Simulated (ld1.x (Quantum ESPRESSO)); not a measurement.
**An RRKJ potential for W, from input to tests**

Task: generate the file, and judge it by its errors in other configurations, its logarithmic derivatives, its ghosts and its cutoff.

The numbers are computed with ld1.x (Quantum ESPRESSO) 7.5 (PBE, scalar-relativistic, spin-unpolarised reference atom).

## 1. The design

The settings as typed:

| Property | Result |
| --- | --- |
| element | tungsten (W, Z = 74) |
| type | norm-conserving RRKJ (Kleinman–Bylander form) |
| frozen core | [Xe] 4f14 |
| valence charge | 6 |
| reference configuration | 5d4 6s2 6p0 |
| partial waves | 6s (bound): rc 2.65 bohr; 6p (bound, empty): rc 3.05 bohr; 5d (bound): rc 1.55 bohr |
| local potential | all-electron potential smoothed inside 1.55 bohr (lloc = -1) |
| core correction | not asked for |

## 2. Generating the potential

W.in reads:

```
 &input
   title='W', zed=74., rel=1, dft='PBE', iswitch=3,
   config='[Xe] 4f14 5d4 6s2 6p0',
   nld=3, rlderiv=3.30, eminld=-2.0, emaxld=5.0, deld=0.02
 /
 &inputp
   pseudotype=2, tm=.false., rho0=0.005, lloc=-1, rcloc=1.55,
   nlcc=.false.,
   file_pseudopw='W.UPF', file_wfcaegen='ae.wfc', file_wfcncgen='nc.wfc', file_beta='beta', file_chi='chi'
 /
3
6S  1  0   2.00   0.00  2.65  2.65  0.0
6P  2  1   0.00   0.00  3.05  3.05  0.0
5D  3  2   4.00   0.00  1.55  1.55  0.0
 &test
   configts(1)='5d4 6s2 6p0'
 /
```

Run with:

```
$ ld1.x < W.in > W.out
```

Output in W.out (without the banner and most projector matrices):

```text
     Program LD1 v.7.5
     --------------------------- All-electron run ----------------------------

     W
     scalar relativistic calculation

     atomic number is 74.00
     dft =PBE   lsd =0 sic =0 latt =0  beta=0.20 tr2=1.0E-14
     Exchange-correlation= PBE
                           (   1   4   3   4   0   0   0)
     mesh =1273 r(mesh) =  99.08072 a.u. xmin = -7.00 dx = 0.01250
     1 Ry =  13.60569312 eV, c = 137.03599908

     n l     nl                  e(Ry)          e(Ha)          e(eV)
     1 0     1S 1( 2.00)     -5108.0325     -2554.0163    -69498.3227
     2 0     2S 1( 2.00)      -881.6250      -440.8125    -11995.1197
     2 1     2P 1( 6.00)      -770.9375      -385.4687    -10489.1389
     3 0     3S 1( 2.00)      -203.0444      -101.5222     -2762.5605
     3 1     3P 1( 6.00)      -170.2715       -85.1358     -2316.6624
     4 0     4S 1( 2.00)       -41.8880       -20.9440      -569.9155
     4 1     4P 1( 6.00)       -31.1402       -15.5701      -423.6836
     3 2     3D 1(10.00)      -132.6048       -66.3024     -1804.1802
     5 0     5S 1( 2.00)        -5.8117        -2.9059       -79.0726
     5 1     5P 1( 6.00)        -3.1753        -1.5876       -43.2016
     4 2     4D 1(10.00)       -17.5243        -8.7621      -238.4301
     4 3     4F 1(14.00)        -2.4407        -1.2203       -33.2069
     5 2     5D 1( 4.00)        -0.3293        -0.1646        -4.4800
     6 0     6S 1( 2.00)        -0.4199        -0.2099        -5.7127
     6 1     6P 1( 0.00)        -0.1001        -0.0500        -1.3613

     final scf error:  6.9E-15 reached in  30 iterations

     Etot =  -32285.036163 Ry,  -16142.518081 Ha, -439260.294494 eV

     Ekin =   35580.599384 Ry,   17790.299692 Ha,  484098.716355 eV
     Encl =  -79832.739882 Ry,  -39916.369941 Ha,-1086179.759999 eV
     Eh   =   12612.479938 Ry,    6306.239969 Ha,  171601.531560 eV
     Exc  =    -645.375604 Ry,    -322.687802 Ha,   -8780.782411 eV

     normalization and overlap integrals

     s(1S/1S) =  1.000000  <r> =   0.0183  <r2> =    0.0005  r(max) =   0.0115
     s(2S/2S) =  1.000000  <r> =   0.0776  <r2> =    0.0071  r(max) =   0.0653
     s(2P/2P) =  1.000000  <r> =   0.0694  <r2> =    0.0059  r(max) =   0.0541
     s(3S/3S) =  1.000000  <r> =   0.2010  <r2> =    0.0462  r(max) =   0.1842
     s(3P/3P) =  1.000000  <r> =   0.2013  <r2> =    0.0470  r(max) =   0.1842
     s(4S/4S) =  1.000000  <r> =   0.4495  <r2> =    0.2281  r(max) =   0.4204
     s(4P/4P) =  1.000000  <r> =   0.4780  <r2> =    0.2599  r(max) =   0.4419
     s(3D/3D) =  1.000000  <r> =   0.1824  <r2> =    0.0390  r(max) =   0.1490
     s(5S/5S) =  1.000000  <r> =   1.0670  <r2> =    1.2795  r(max) =   0.9593
     s(5P/5P) =  1.000000  <r> =   1.2493  <r2> =    1.7716  r(max) =   1.0870
     s(4D/4D) =  1.000000  <r> =   0.5113  <r2> =    0.3030  r(max) =   0.4531
     s(4F/4F) =  1.000000  <r> =   0.6078  <r2> =    0.4644  r(max) =   0.4310
     s(5D/5D) =  1.000000  <r> =   2.0741  <r2> =    5.2814  r(max) =   1.4858
     s(6S/6S) =  1.000000  <r> =   3.1762  <r2> =   11.5366  r(max) =   2.6736
     s(6P/6P) =  1.000000  <r> =   4.8422  <r2> =   27.6044  r(max) =   3.7469

     ------------------------ End of All-electron run ------------------------

     --------------------- Generating NC pseudopotential ---------------------

      Generating local potential from pseudized AE potential:
      Matching radius rcloc =   1.5500

      Local pseudo, rcloc= 1.562 Estimated cut-off energy=    10.32 Ry

      Wfc   6S  rcut= 2.640  Estimated cut-off energy=        6.35 Ry
      Using 4 Bessel functions for this wfc, rho(0) = 0.005
      This function has    0 nodes for 0 < r <    2.640

      Wfc   6P  rcut= 3.068  Estimated cut-off energy=       18.15 Ry
      This function has    0 nodes for 0 < r <    3.068

      Wfc   5D  rcut= 1.562  Estimated cut-off energy=       94.31 Ry
      This function has    0 nodes for 0 < r <    1.562

     ------------------- End of pseudopotential generation -------------------

     [... the all-electron block is printed once more ...]


     Computing logarithmic derivative in   3.28611
     Computing logarithmic derivative in   3.28611
     Computing the partial wave expansion
     R is outside the sphere for l=    0 j= 0.00
     R is outside the sphere for l=    1 j= 0.00
     R is outside the sphere for l=    2 j= 0.00

     ---------------------- Testing the pseudopotential ----------------------

     W
     scalar relativistic calculation

     atomic number is 74.00   valence charge is  6.00
     dft =PBE   lsd =0 sic =0 latt =0  beta=0.20 tr2=1.0E-14
     mesh =1273 r(mesh) =  99.08072 xmin = -7.00 dx = 0.01250

     n l     nl             e AE (Ry)        e PS (Ry)    De AE-PS (Ry)
     3 2     5D   1( 4.00)       -0.32927       -0.32927       -0.00000
     1 0     6S   1( 2.00)       -0.41988       -0.41988        0.00000
     2 1     6P   1( 0.00)       -0.10005       -0.10005        0.00000

     eps = 3.8E-15  iter =  4

     Etot =  -32285.036163 Ry,  -16142.518081 Ha, -439260.294494 eV
     Etotps =   -14.591199 Ry,      -7.295599 Ha,    -198.523370 eV

     Ekin =      12.998511 Ry,       6.499255 Ha,     176.853751 eV
     Encl =     -39.543753 Ry,     -19.771876 Ha,    -538.020164 eV
     Ehrt =      13.425768 Ry,       6.712884 Ha,     182.666881 eV
     Ecxc =      -3.372189 Ry,      -1.686094 Ha,     -45.880963 eV
     Epseu=       1.900464 Ry,       0.950232 Ha,      25.857126 eV

     ---------------------- End of pseudopotential test ----------------------
```

It took 2 s on 1 thread of Neoverse-V1, shared host. (Generation and the later configuration tests together.)

All-electron and pseudo partial waves u(r) = r·R(r), from the program's wave files:

| r (bohr) | 6s AE | 6s PS |
| --- | --- | --- |
| 0.152 | -0.1287 | 0.0262 |
| 0.305 | 0.1586 | 0.0486 |
| 0.458 | 0.0950 | 0.0651 |
| 0.610 | -0.1444 | 0.0769 |
| 0.762 | -0.2833 | 0.0886 |
| 0.915 | -0.2854 | 0.1066 |
| 1.068 | -0.1937 | 0.1368 |
| 1.220 | -0.0581 | 0.1826 |
| 1.372 | 0.0880 | 0.2435 |
| 1.525 | 0.2256 | 0.3159 |
| 1.678 | 0.3441 | 0.3922 |
| 1.830 | 0.4396 | 0.4641 |
| 1.982 | 0.5134 | 0.5257 |
| 2.135 | 0.5676 | 0.5736 |
| 2.288 | 0.6041 | 0.6066 |
| 2.440 | 0.6257 | 0.6263 |
| 2.592 | 0.6351 | 0.6351 |
| 2.745 | 0.6346 | 0.6346 |
| 2.898 | 0.6260 | 0.6260 |
| 3.050 | 0.6112 | 0.6112 |
| 3.202 | 0.5916 | 0.5916 |
| 3.355 | 0.5685 | 0.5685 |
| 3.508 | 0.5428 | 0.5428 |
| 3.660 | 0.5156 | 0.5156 |
| 3.812 | 0.4877 | 0.4877 |
| 3.965 | 0.4592 | 0.4592 |

(Part 1 of 2 ends here.)
